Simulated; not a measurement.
# Sm2B2Rh: one candidate of a structure search, part 2 of 4

Where does this trial cell of Sm2B2Rh go when cell and atoms are let free?

DFT PBE, scalar-relativistic, plane waves, PAW; 4f electrons in the core of a trivalent norm-conserving potential. The steps go on from the part before.

## (3) A loose first relaxation

The input, input.yaml:

```yaml
crystal:
  lattice:
    - [4.24690358, 0.0, 0.0]
    - [-2.12345179, 3.67792639, 0.0]
    - [0.0, 0.0, 6.5073058]
  atoms:
    - { symbol: Sm, position: [0.33333333, 0.66666667, 0.96770356] }
    - { symbol: Sm, position: [0.66666667, 0.33333333, 0.96770356] }
    - { symbol: B, position: [0.0, 0.0, 0.10265009] }
    - { symbol: B, position: [0.0, 0.0, 0.65580912] }
    - { symbol: Rh, position: [0.0, 0.0, 0.41909283] }
basis:
  ecutwfc: 690
kpoints:
  mp_grid: { grid: [6, 6, 4] }
hamiltonian:
  xc: pbe
  pseudopotentials:
    kind: paw
    paw: { Sm: "pseudopotentials/pbe/nc/lanthanide_3plus/Sm.nc.paw" }
scf:
  occupations: { method: gaussian, width: 0.1 }
  lower_state_search: "off"
output:
  forces: true
  stress: true
  eigenvalues: true
relax:
  adjacent_minimum: "off"
  f_tol: 0.04
  max_steps: 70
  cell: { stress_tol: 0.4 }
```

On the command line:

```sh
$ dft run input.yaml --threads 1 --pin off --max-ram 2560MiB --backend cpu --events-out ev --progress --plain --runs-dir out
```

The program printed:

```text
Warning: RAYON_NUM_THREADS=1 ignored (pool sized by the plan → 1); use --threads N
Sm: read from a norm-conserving record beside PAW files; such a site has no one-centre terms, and under a hybrid no exact exchange with its core (scaled_semilocal), whatever hamiltonian.pseudopotentials.frozen_core_exchange says
Engine: dft, x86_64-unknown-linux-gnu
Pseudopotentials: kind: paw
Pseudopotential: Sm, nc, valence charge 11, recommended cutoff 680.284656 eV (normal), <dir>
Pseudopotential: B, paw, valence charge 3, recommended cutoff 420 eV (normal), B.paw
Pseudopotential: Rh, paw, valence charge 17, recommended cutoff 420 eV (normal), Rh.paw
Functional definition: PBE
  parameter kappa = 0.804
  parameter beta = 0.06672455060314922
  exchange = pbe_x(kappa = kappa, mu = beta*pi^2/3)
  correlation = pbe_c(beta = beta)
Crystal: 5 atoms, lattice volume = 101.643 Å³
Basis set: ecut = 690 eV, 4137 PW (Γ), exchange–correlation on 80×80×120 points (8 copies of the dense FFT grid, shifted against one another)
Bands: 28, of which v1, the nominal top of the filled ones, is band 23 counted from 1 (22 counted from 0)
Symmetry: 12 space group operations
Space group: P6mm (ITA 183), of the structure as read, at distance tolerance 4.7e-5 Å
k-points: 21 of 144 (time reversal used)
Non-local potential: Sm, projectors of the file, l = 0: 2, l = 1: 2, l = 2: 2, l = 3: 1
Non-local potential: B, projectors of the file, l = 0: 2, l = 1: 2, l = 2: 1
Non-local potential: Rh, projectors of the file, l = 0: 3, l = 1: 2, l = 2: 2, l = 3: 1
PAW form: soft (Blöchl's): semilocal exchange-correlation on the pseudo side does not see the compensation charge
PAW one-centre angular grid: B, 110 points (default); XC on 64 Gauss nodes
PAW one-centre angular grid: Rh, 590 points (default); XC on 64 Gauss nodes
Initial density: superposition of atomic densities (chi_scale 0.1, normalization cell, long waves kept (reshape's long-wave potential 0.06 eV rms))
Initial wavefunctions: pseudopotential atomic-orbital guess
Functional: x = pbe(κ = 0.804, μ = 0.2195149727645171), c = pbe(β = 0.06672455060314922)
SCF iter   1: F=—  HF=-8930.919860 eV  |F-HF|=—  |Δ(HF+E_count)|=         —  Δρ=3.50e-1  dr2=4.73e2  ethr=3.10e-3  ⟨swp⟩=7.5  Hψ=3046  notcnv=0
preconditioner: auto → Kerker (q_TF=auto, 2.382 Å⁻¹)  [metal: Δε(μ)=0.022 eV  Ē_g=5.717 eV  σ=0.100 eV  W_gap=0.12  n_scr=22 (ndim 8)  ℏωp=16.9 eV  f_vac=0.000  D(μ)=2.47/eV (n_scr^D=22)]
SCF iter   2: F=—  HF=-8890.402906 eV  |F-HF|=—  |Δ(HF+E_count)|=    4.05e1  Δρ=1.12e-1  dr2=2.51e1  ethr=3.10e-3  ⟨swp⟩=4.4  Hψ=1834  notcnv=0  defer=16
SCF iter   3: F=—  HF=-8887.232709 eV  |F-HF|=—  |Δ(HF+E_count)|=    3.17e0  Δρ=4.69e-2  dr2=1.11e1  ethr=3.10e-3  ⟨swp⟩=3.5  Hψ=1433  notcnv=0  defer=11
SCF iter   4: F=—  HF=-8885.842816 eV  |F-HF|=—  |Δ(HF+E_count)|=    1.39e0  Δρ=3.47e-2  dr2=2.57e0  ethr=3.10e-3  ⟨swp⟩=3.6  Hψ=1090  notcnv=0  defer=11
SCF iter   5: F=—  HF=-8885.335847 eV  |F-HF|=—  |Δ(HF+E_count)|=   5.07e-1  Δρ=7.28e-3  dr2=2.60e-1  ethr=3.10e-3  ⟨swp⟩=3.7  Hψ=1136  notcnv=0  defer=11
SCF iter   6: F=—  HF=-8885.295042 eV  |F-HF|=—  |Δ(HF+E_count)|=   4.08e-2  Δρ=2.84e-3  dr2=2.51e-2  ethr=5.79e-4  ⟨swp⟩=2.6  Hψ=956  notcnv=0  defer=10
SCF iter   7: F=—  HF=-8885.294468 eV  |F-HF|=—  |Δ(HF+E_count)|=   5.74e-4  Δρ=1.04e-3  dr2=1.70e-3  ethr=5.59e-5  ⟨swp⟩=2.0  Hψ=899  notcnv=0  defer=10
SCF iter   8: F=—  HF=-8885.294765 eV  |F-HF|=—  |Δ(HF+E_count)|=   2.97e-4  Δρ=2.45e-4  dr2=1.09e-4  ethr=3.79e-6  ⟨swp⟩=2.0  Hψ=823  notcnv=0  defer=10
SCF iter   9: F=—  HF=-8885.294837 eV  |F-HF|=—  |Δ(HF+E_count)|=   7.17e-5  Δρ=8.11e-5  dr2=1.03e-5  ethr=2.43e-7  ⟨swp⟩=2.0  Hψ=838  notcnv=0  defer=10
SCF iter  10: F=—  HF=-8885.294904 eV  |F-HF|=—  |Δ(HF+E_count)|=   6.73e-5  Δρ=3.37e-5  dr2=1.71e-6  ethr=2.29e-8  ⟨swp⟩=2.0  Hψ=878  notcnv=0  defer=10
SCF iter  11: F=—  HF=-8885.294905 eV  |F-HF|=—  |Δ(HF+E_count)|=   3.19e-7  Δρ=2.30e-5  dr2=3.72e-7  ethr=3.79e-9  ⟨swp⟩=2.0  Hψ=1024  notcnv=0  defer=10
SCF iter  12: F=-8885.294905 eV  HF=-8885.294905 eV  |F-HF|=2.79e-8  |Δ(HF+E_count)|=   2.55e-8  Δρ=5.17e-6  dr2=5.86e-8  ethr=2.22e-10  ⟨swp⟩=11.0  Hψ=3480  notcnv=0
SCF 1 converged in 12 iterations: F = -8885.294905 eV  dr2 = 5.86e-8
relax step   1: F+E_penalty+E_count = -8885.29490463 eV  Δ(F+E_penalty+E_count) = +0.000e0 eV  max|allowed force component| = 1.132e1 eV/Å  Δτ_max = 0.0000 Å  P = +25.139 GPa  Ω = 101.643 Å³  (12 SCF iters, dr2 threshold 1.00e-7 eV, accepted)
Crystal: 5 atoms, lattice volume = 110.002 Å³
Basis set: ecut = 690 eV, 4527 PW (Γ), exchange–correlation on 80×80×120 points (8 copies of the dense FFT grid, shifted against one another)
Initial density: handed on by an earlier stage of this run
Initial wavefunctions: those handed on with the density
SCF iter   1: F=—  HF=-8887.935364 eV  |F-HF|=—  |Δ(HF+E_count)|=         —  Δρ=2.15e-2  dr2=1.95e0  ethr=3.10e-3  ⟨swp⟩=8.2  Hψ=2990  notcnv=0
preconditioner: auto → LDOS  [insulator: Δε(μ)=0.232 eV  Ē_g=4.774 eV  σ=0.100 eV  W_gap=0.85  n_scr=22 (ndim 8)  ℏωp=16.2 eV  f_vac=0.029  D(μ)=2.26/eV (n_scr^D=20)  ε∞_Penn≈12.5  β→1.0]
SCF iter   2: F=—  HF=-8887.758726 eV  |F-HF|=—  |Δ(HF+E_count)|=   1.77e-1  Δρ=2.05e-2  dr2=1.22e0  ethr=3.10e-3  ⟨swp⟩=2.9  Hψ=1065  notcnv=0  defer=6
SCF iter   3: F=—  HF=-8887.659916 eV  |F-HF|=—  |Δ(HF+E_count)|=   9.88e-2  Δρ=4.85e-3  dr2=4.74e-2  ethr=2.70e-3  ⟨swp⟩=2.0  Hψ=776  notcnv=0  defer=6
SCF iter   4: F=—  HF=-8887.652413 eV  |F-HF|=—  |Δ(HF+E_count)|=   7.50e-3  Δρ=1.81e-3  dr2=7.08e-3  ethr=1.05e-4  ⟨swp⟩=2.2  Hψ=1016  notcnv=0  defer=6
SCF iter   5: F=—  HF=-8887.651427 eV  |F-HF|=—  |Δ(HF+E_count)|=   9.85e-4  Δρ=8.62e-4  dr2=2.03e-3  ethr=1.57e-5  ⟨swp⟩=2.0  Hψ=810  notcnv=0  defer=6
SCF iter   6: F=—  HF=-8887.651250 eV  |F-HF|=—  |Δ(HF+E_count)|=   1.78e-4  Δρ=3.86e-4  dr2=3.02e-4  ethr=4.51e-6  ⟨swp⟩=2.0  Hψ=769  notcnv=0  defer=6
SCF iter   7: F=—  HF=-8887.651309 eV  |F-HF|=—  |Δ(HF+E_count)|=   5.93e-5  Δρ=1.92e-4  dr2=7.28e-5  ethr=6.71e-7  ⟨swp⟩=2.1  Hψ=815  notcnv=0  defer=6
SCF iter   8: F=—  HF=-8887.651307 eV  |F-HF|=—  |Δ(HF+E_count)|=   2.70e-6  Δρ=6.19e-5  dr2=3.48e-6  ethr=1.62e-7  ⟨swp⟩=2.4  Hψ=871  notcnv=0  defer=6
SCF iter   9: F=—  HF=-8887.651308 eV  |F-HF|=—  |Δ(HF+E_count)|=   9.85e-7  Δρ=2.60e-5  dr2=1.23e-6  ethr=7.73e-9  ⟨swp⟩=2.2  Hψ=917  notcnv=0  defer=6
SCF iter  10: F=-8887.651307 eV  HF=-8887.651308 eV  |F-HF|=7.15e-9  |Δ(HF+E_count)|=   5.62e-9  Δρ=5.43e-6  dr2=3.10e-8  ethr=1.11e-9  ⟨swp⟩=7.5  Hψ=2537  notcnv=0
SCF 2 converged in 10 iterations: F = -8887.651307 eV  dr2 = 3.10e-8
relax step   2: F+E_penalty+E_count = -8887.65130750 eV  Δ(F+E_penalty+E_count) = -2.356e0 eV  max|allowed force component| = 7.073e0 eV/Å  Δτ_max = 0.0992 Å  P = +10.480 GPa  Ω = 110.002 Å³  energy of the carried Pulay correction = -2.704e-4 eV  (10 SCF iters, dr2 threshold 5.00e-7 eV, accepted)
Crystal: 5 atoms, lattice volume = 110.813 Å³
Basis set: ecut = 690 eV, 4539 PW (Γ), exchange–correlation on 80×80×120 points (8 copies of the dense FFT grid, shifted against one another)
iter 1 solved again at ethr=7.29e-4 eV; its pass at ethr=3.10e-3 eV (dr2=3.28e-1 eV) is discarded
SCF iter   1: F=—  HF=-8889.655854 eV  |F-HF|=—  |Δ(HF+E_count)|=         —  Δρ=1.47e-2  dr2=3.33e-1  ethr=7.29e-4  ⟨swp⟩=1.4  Hψ=3755  notcnv=0
preconditioner: auto → LDOS  [metal: Δε(μ)=0.034 eV  Ē_g=4.489 eV  σ=0.100 eV  W_gap=0.19  n_scr=22 (ndim 8)  ℏωp=16.2 eV  f_vac=0.018  D(μ)=4.16/eV (n_scr^D=34)  β→1.0]
SCF iter   2: F=—  HF=-8889.588979 eV  |F-HF|=—  |Δ(HF+E_count)|=   6.69e-2  Δρ=6.35e-3  dr2=3.95e-2  ethr=7.29e-4  ⟨swp⟩=2.6  Hψ=991  notcnv=0
SCF iter   3: F=—  HF=-8889.583807 eV  |F-HF|=—  |Δ(HF+E_count)|=   5.17e-3  Δρ=2.30e-3  dr2=9.13e-3  ethr=8.77e-5  ⟨swp⟩=2.0  Hψ=1106  notcnv=0
SCF iter   4: F=—  HF=-8889.582657 eV  |F-HF|=—  |Δ(HF+E_count)|=   1.15e-3  Δρ=8.72e-4  dr2=1.39e-3  ethr=2.03e-5  ⟨swp⟩=2.2  Hψ=881  notcnv=0
SCF iter   5: F=—  HF=-8889.582343 eV  |F-HF|=—  |Δ(HF+E_count)|=   3.14e-4  Δρ=2.32e-4  dr2=1.15e-4  ethr=3.09e-6  ⟨swp⟩=2.0  Hψ=840  notcnv=0
SCF iter   6: F=—  HF=-8889.582414 eV  |F-HF|=—  |Δ(HF+E_count)|=   7.13e-5  Δρ=6.86e-5  dr2=5.70e-6  ethr=2.55e-7  ⟨swp⟩=2.0  Hψ=885  notcnv=0
SCF iter   7: F=—  HF=-8889.582415 eV  |F-HF|=—  |Δ(HF+E_count)|=   2.36e-7  Δρ=2.68e-5  dr2=1.09e-6  ethr=1.27e-8  ⟨swp⟩=2.3  Hψ=983  notcnv=0
SCF iter   8: F=-8889.582415 eV  HF=-8889.582415 eV  |F-HF|=7.30e-8  |Δ(HF+E_count)|=   1.41e-7  Δρ=1.02e-5  dr2=1.37e-7  ethr=1.11e-9  ⟨swp⟩=8.0  Hψ=2962  notcnv=0
SCF 3 converged in 8 iterations: F = -8889.582415 eV  dr2 = 1.37e-7
relax step   3: F+E_penalty+E_count = -8889.58241461 eV  Δ(F+E_penalty+E_count) = -1.931e0 eV  max|allowed force component| = 5.458e0 eV/Å  Δτ_max = 0.1798 Å  P = +3.424 GPa  Ω = 110.813 Å³  energy of the carried Pulay correction = -2.955e-4 eV  (8 SCF iters, dr2 threshold 5.00e-7 eV, accepted)
[... from here on, the SCF cycles and remarks between the steps are left out ...]
relax step   4: F+E_penalty+E_count = -8891.25382021 eV  Δ(F+E_penalty+E_count) = -1.671e0 eV  max|allowed force component| = 4.131e0 eV/Å  Δτ_max = 0.1845 Å  P = +0.483 GPa  Ω = 108.790 Å³  energy of the carried Pulay correction = -2.325e-4 eV  (8 SCF iters, dr2 threshold 5.00e-7 eV, accepted)
relax step   5: F+E_penalty+E_count = -8891.67994974 eV  Δ(F+E_penalty+E_count) = -4.261e-1 eV  max|allowed force component| = 5.020e0 eV/Å  Δτ_max = 0.1783 Å  P = +4.231 GPa  Ω = 105.286 Å³  energy of the carried Pulay correction = -1.205e-4 eV  (9 SCF iters, dr2 threshold 5.00e-7 eV, accepted)
relax step   6: F+E_penalty+E_count = -8891.88549173 eV  Δ(F+E_penalty+E_count) = -2.055e-1 eV  max|allowed force component| = 2.090e0 eV/Å  Δτ_max = 0.1172 Å  P = +0.640 GPa  Ω = 107.988 Å³  energy of the carried Pulay correction = -2.072e-4 eV  (8 SCF iters, dr2 threshold 5.00e-7 eV, accepted)
relax step   7: F+E_penalty+E_count = -8892.03082943 eV  Δ(F+E_penalty+E_count) = -1.453e-1 eV  max|allowed force component| = 1.178e0 eV/Å  Δτ_max = 0.1359 Å  P = +1.805 GPa  Ω = 107.775 Å³  energy of the carried Pulay correction = -2.005e-4 eV  (8 SCF iters, dr2 threshold 5.00e-7 eV, accepted)
relax step   8: F+E_penalty+E_count = -8892.06119155 eV  Δ(F+E_penalty+E_count) = -3.036e-2 eV  max|allowed force component| = 6.738e-1 eV/Å  Δτ_max = 0.0531 Å  P = +1.188 GPa  Ω = 107.820 Å³  energy of the carried Pulay correction = -2.019e-4 eV  (7 SCF iters, dr2 threshold 5.00e-7 eV, accepted)
relax step   9: F+E_penalty+E_count = -8892.07956403 eV  Δ(F+E_penalty+E_count) = -1.837e-2 eV  max|allowed force component| = 1.484e-1 eV/Å  Δτ_max = 0.0517 Å  P = -0.190 GPa  Ω = 109.635 Å³  energy of the carried Pulay correction = -2.590e-4 eV  (7 SCF iters, dr2 threshold 5.00e-7 eV, accepted)
relax step  10: F+E_penalty+E_count = -8892.08242574 eV  Δ(F+E_penalty+E_count) = -2.862e-3 eV  max|allowed force component| = 7.892e-2 eV/Å  Δτ_max = 0.0509 Å  P = -0.012 GPa  Ω = 109.169 Å³  energy of the carried Pulay correction = -2.444e-4 eV  (7 SCF iters, dr2 threshold 5.00e-7 eV, accepted)
relax step  11: F+E_penalty+E_count = -8892.08627947 eV  Δ(F+E_penalty+E_count) = -3.854e-3 eV  max|allowed force component| = 1.387e-1 eV/Å  Δτ_max = 0.0826 Å  P = -0.145 GPa  Ω = 108.968 Å³  energy of the carried Pulay correction = -2.381e-4 eV  (8 SCF iters, dr2 threshold 3.89e-7 eV, accepted)
relax step  12: F+E_penalty+E_count = -8892.08789340 eV  Δ(F+E_penalty+E_count) = -1.614e-3 eV  max|allowed force component| = 8.371e-2 eV/Å  Δτ_max = 0.0581 Å  P = -0.197 GPa  Ω = 108.951 Å³  energy of the carried Pulay correction = -2.376e-4 eV  (7 SCF iters, dr2 threshold 5.00e-7 eV, accepted)
relax step  13: F+E_penalty+E_count = -8892.08847912 eV  Δ(F+E_penalty+E_count) = -5.857e-4 eV  max|allowed force component| = 2.408e-2 eV/Å  Δτ_max = 0.0121 Å  P = -0.012 GPa  Ω = 108.750 Å³  energy of the carried Pulay correction = -2.313e-4 eV  (6 SCF iters, dr2 threshold 5.00e-7 eV, accepted)
Basis set: ecut = 690 eV, 4529 PW (Γ), exchange–correlation on 90×90×96 points (8 copies of the dense FFT grid, shifted against one another)
Initial wavefunctions: pseudopotential atomic-orbital guess (no wavefunctions were taken with the density)
iter 1 solved again at ethr=1.89e-7 eV; its pass at ethr=3.10e-3 eV (dr2=8.48e-5 eV) is discarded
SCF iter   1: F=—  HF=-8892.095780 eV  |F-HF|=—  |Δ(HF+E_count)|=         —  Δρ=7.04e-4  dr2=3.09e-5  ethr=1.89e-7  ⟨swp⟩=4.4  Hψ=4474  notcnv=0
preconditioner: auto → Kerker (q_TF=auto, 2.355 Å⁻¹)  [metal: Δε(μ)=0.024 eV  Ē_g=4.383 eV  σ=0.100 eV  W_gap=0.13  n_scr=22 (ndim 8)  ℏωp=16.3 eV  f_vac=0.000  D(μ)=3.75/eV (n_scr^D=22)]
SCF iter   2: F=—  HF=-8892.100085 eV  |F-HF|=—  |Δ(HF+E_count)|=   4.31e-3  Δρ=3.61e-4  dr2=7.00e-6  ethr=6.88e-8  ⟨swp⟩=2.2  Hψ=908  notcnv=0
SCF iter   3: F=—  HF=-8892.101555 eV  |F-HF|=—  |Δ(HF+E_count)|=   1.47e-3  Δρ=4.22e-5  dr2=4.73e-7  ethr=1.55e-8  ⟨swp⟩=2.4  Hψ=981  notcnv=0
SCF iter   4: F=—  HF=-8892.101686 eV  |F-HF|=—  |Δ(HF+E_count)|=   1.31e-4  Δρ=4.70e-6  dr2=3.29e-8  ethr=1.05e-9  ⟨swp⟩=2.0  Hψ=749  notcnv=0
SCF iter   5: F=—  HF=-8892.101686 eV  |F-HF|=—  |Δ(HF+E_count)|=   6.63e-9  Δρ=1.93e-6  dr2=1.08e-8  ethr=7.31e-11  ⟨swp⟩=2.4  Hψ=910  notcnv=0
SCF iter   6: F=-8892.101686 eV  HF=-8892.101686 eV  |F-HF|=3.53e-10  |Δ(HF+E_count)|=  7.31e-10  Δρ=6.78e-7  dr2=1.32e-9  ethr=7.11e-12  ⟨swp⟩=4.0  Hψ=2309  notcnv=0
SCF 14 converged in 6 iterations: F = -8892.101686 eV  dr2 = 1.32e-9
relax step  14: F+E_penalty+E_count = -8892.10168610 eV  Δ(F+E_penalty+E_count) = -1.321e-2 eV  max|allowed force component| = 2.385e-2 eV/Å  Δτ_max = 0.0000 Å  P = +0.198 GPa  Ω = 108.750 Å³  stress off target by 3.03e-1 GPa  SCF on the basis re-selected at this cell (its energy is not comparable with the rows above)  (6 SCF iters)
basis re-selected at this cell: Δ(F+E_penalty+E_count) = -1.321e-2 eV, ΔP = +0.210 GPa vs the last step (what re-selecting the basis moved, of the pressure what is left beyond the Pulay correction that the steps carried, after the strain that the cell walked since its last selection, with what the two solves' SCF thresholds leave and, on support functions, any second-order correction that the steps lacked; it is no measure of the basis error at this ecutwfc). The dense FFT grid was sized anew with the basis: this SCF ran on 45×45×48 points, the steps before it on 40×40×60, so part of this shift can come from that change (see relax.cell in the input reference). This SCF's stress stands 3.03e-1 GPa from its target on what of the cell is left free (relax.cell.stress_tol is 4.00e-1 GPa) and its largest allowed force component is 2.38e-2 eV/Å (relax.f_tol is 4.00e-2 eV/Å): within both
SCF converged after 6 iterations
Free energy (F): -8892.101686 eV
Harris-Foulkes:  -8892.101686 eV  (|F-HF|=3.53e-10)
Internal energy: -8892.082927 eV  (E = F + TS)
E sigma→0 (E₀):  -8892.092306 eV
Entropy (-TS):   -0.018759 eV (-3.752 meV/atom)
Fermi energy:    9.554872 eV
--- Per-component energies (eV) ---
  E_band       = -475.705751
  E_kinetic    = 1191.888538
  E_local      = -3959.192710  (includes V_loc(G=0)·N_el)
  E_nonlocal   = 446.867503
  E_hartree    = 1425.135179
  E_xc         = -828.724875
  E_vxc        = -727.531334  (∫ρ·V_xc dr)
  E_paw        = -3745.082743  (= ΣΔE_a)
  E_vpaw       = -278.009810  (= ΣTr[D̂ρ^β])
  E_aug_tail   = 0.000051  (compensation charges beyond the density's cutoff)
  E_ewald      = -3422.973870
  E_smearing   = -0.018759  (= −TS)
  E_closure    = -0.000000  (closes the sum)
  Σ components = -8892.101686   (vs F -8892.101686, Δ=0.00e0)
--- Forces (eV/Å), atoms counted from 1 ---
  atom   1  Sm     0.00000000     0.00000000    -0.00003004
  atom   2  Sm    -0.00000000    -0.00000000    -0.00003004
  atom   3  B      0.00000000     0.00000000    -0.01323212
  atom   4  B     -0.00000000    -0.00000000     0.02384270
  atom   5  Rh     0.00000000     0.00000000    -0.01057871
  max |Σ_I F_I| component: 2.82e-5 eV/Å
--- Stress (GPa, compression-positive) ---
        0.302956       0.000000       0.000000
        0.000000       0.302956       0.000000
        0.000000       0.000000      -0.011587
  P = ⅓ Tr σ = 0.1981 GPa (1.981 kbar)
--- Band table (eV; the first three rows and the last of 21) ---
  k-point 0: bands = ["-68.1023", "-36.5587", "-35.7447", "-35.7447", "-32.3971", "-31.5465", "-12.8269", "-12.8269", "-11.6211", "-10.7950", "-10.4743", "-10.4743", "0.2307", "5.1712", "6.7818", "6.7818", "6.8282", "7.2186", "7.2186", "7.2804", "8.7116", "8.7116", "9.8923", "9.8923", "11.5651", "12.4006", "12.4006", "12.6287"]
  k-point 1: bands = ["-68.1023", "-36.5587", "-35.7447", "-35.7447", "-32.3971", "-31.5465", "-12.8267", "-12.8267", "-11.6246", "-10.7961", "-10.4744", "-10.4744", "0.3738", "4.2570", "6.2166", "6.2166", "7.5290", "7.8887", "8.2022", "8.2022", "8.5186", "8.5186", "10.1242", "10.1242", "11.5175", "11.7041", "11.7041", "12.4050"]
  k-point 2: bands = ["-68.1023", "-36.5587", "-35.7447", "-35.7447", "-32.3970", "-31.5465", "-12.8266", "-12.8266", "-11.6282", "-10.7973", "-10.4746", "-10.4746", "0.5443", "3.6458", "5.9653", "5.9653", "7.8428", "8.3706", "8.3706", "8.6021", "9.2464", "9.2464", "10.3103", "10.3103", "10.5429", "10.5429", "11.4329", "12.4093"]
  k-point 20: bands = ["-68.1023", "-36.5587", "-35.7449", "-35.7449", "-31.9893", "-31.9893", "-13.2061", "-11.6483", "-11.6483", "-11.2237", "-11.2237", "-9.9356", "0.9623", "3.3870", "6.2337", "6.2337", "8.0165", "8.6664", "8.6664", "9.1561", "9.1561", "9.5324", "9.7729", "9.7729", "9.9215", "10.1124", "10.1124", "11.7821"]
--- Relaxed structure (13 steps of the walk, 13 accepted, 1 SCFs on fresh bases) ---
  F+E_penalty+E_count = -8892.10168610 eV   max|allowed force component| = 2.385e-2 eV/Å   (the final SCF, on the basis selected at the relaxed cell)
  cell:  # Å, volume = 108.7496 Å³
    - [4.794414537137109, -2.0261975645862576e-17, 4.385196984307202e-33]
    - [-2.3972072685685544, 4.152084785434147, -2.167301626281768e-33]
    - [6.719205469038277e-33, 4.475740528918088e-35, 5.462933671819667]
  atoms:
    - { symbol: Sm, position: [0.33333333333333326, 0.6666666666666665, 0.9223716545683653] }
    - { symbol: Sm, position: [0.6666666666666666, 0.33333333333333326, 0.9223716545683653] }
    - { symbol: B, position: [5.30548485120787e-34, -1.542572642301391e-34, 0.06578501263673771] }
    - { symbol: B, position: [5.237642872575093e-34, -7.571042530107254e-35, 0.7796133449671717] }
    - { symbol: Rh, position: [-1.6339470703672634e-35, 6.283747114325326e-35, 0.4228174932593605] }
```

It took 5.9 min on 1 thread of Intel Xeon at 2.50GHz (Skylake/Cascade Lake), shared host; peak memory 0.47 GiB.

The steps of the relaxation:

| step | E - E(step 1) (eV/cell) | largest force component (eV/Å) | pressure (GPa) | volume (Å³) |
| --- | --- | --- | --- | --- |
| 1 | 0.0000 | 11.3247 | 25.14 | 101.64 |
| 2 | -2.3564 | 7.0733 | 10.48 | 110.00 |
| 3 | -4.2875 | 5.4582 | 3.42 | 110.81 |
| 4 | -5.9589 | 4.1314 | 0.48 | 108.79 |
| 5 | -6.3850 | 5.0199 | 4.23 | 105.29 |
| 6 | -6.5906 | 2.0900 | 0.64 | 107.99 |
| 7 | -6.7359 | 1.1776 | 1.81 | 107.78 |
| 8 | -6.7663 | 0.6738 | 1.19 | 107.82 |
| 9 | -6.7847 | 0.1484 | -0.19 | 109.63 |
| 10 | -6.7875 | 0.0789 | -0.01 | 109.17 |
| 11 | -6.7914 | 0.1387 | -0.15 | 108.97 |
| 12 | -6.7930 | 0.0837 | -0.20 | 108.95 |
| 13 | -6.7936 | 0.0241 | -0.01 | 108.75 |
| 14 | -6.8068 | 0.0238 | 0.20 | 108.75 |

Step 1 is the start. Step 14 repeats the geometry before it on a plane-wave basis chosen anew for that cell, so its energy need not be comparable with the rows above.

|  | before | after | change |
| --- | --- | --- | --- |
| a (Å) | 4.247 | 4.794 | +12.9 % |
| b (Å) | 4.247 | 4.794 | +12.9 % |
| c (Å) | 6.507 | 5.463 | -16.0 % |
| volume (Å³/atom) | 20.33 | 21.75 | +7.0 % |
| shortest distance (Å) | 1.540 | 1.563 | +1.5 % |
| space group (0.01 Å) | P6mm | P6/mmm | changed |

The run keeps the 12 symmetry operations of the start, so it could not have lowered the symmetry.

(Part 2 of 4 ends here.)
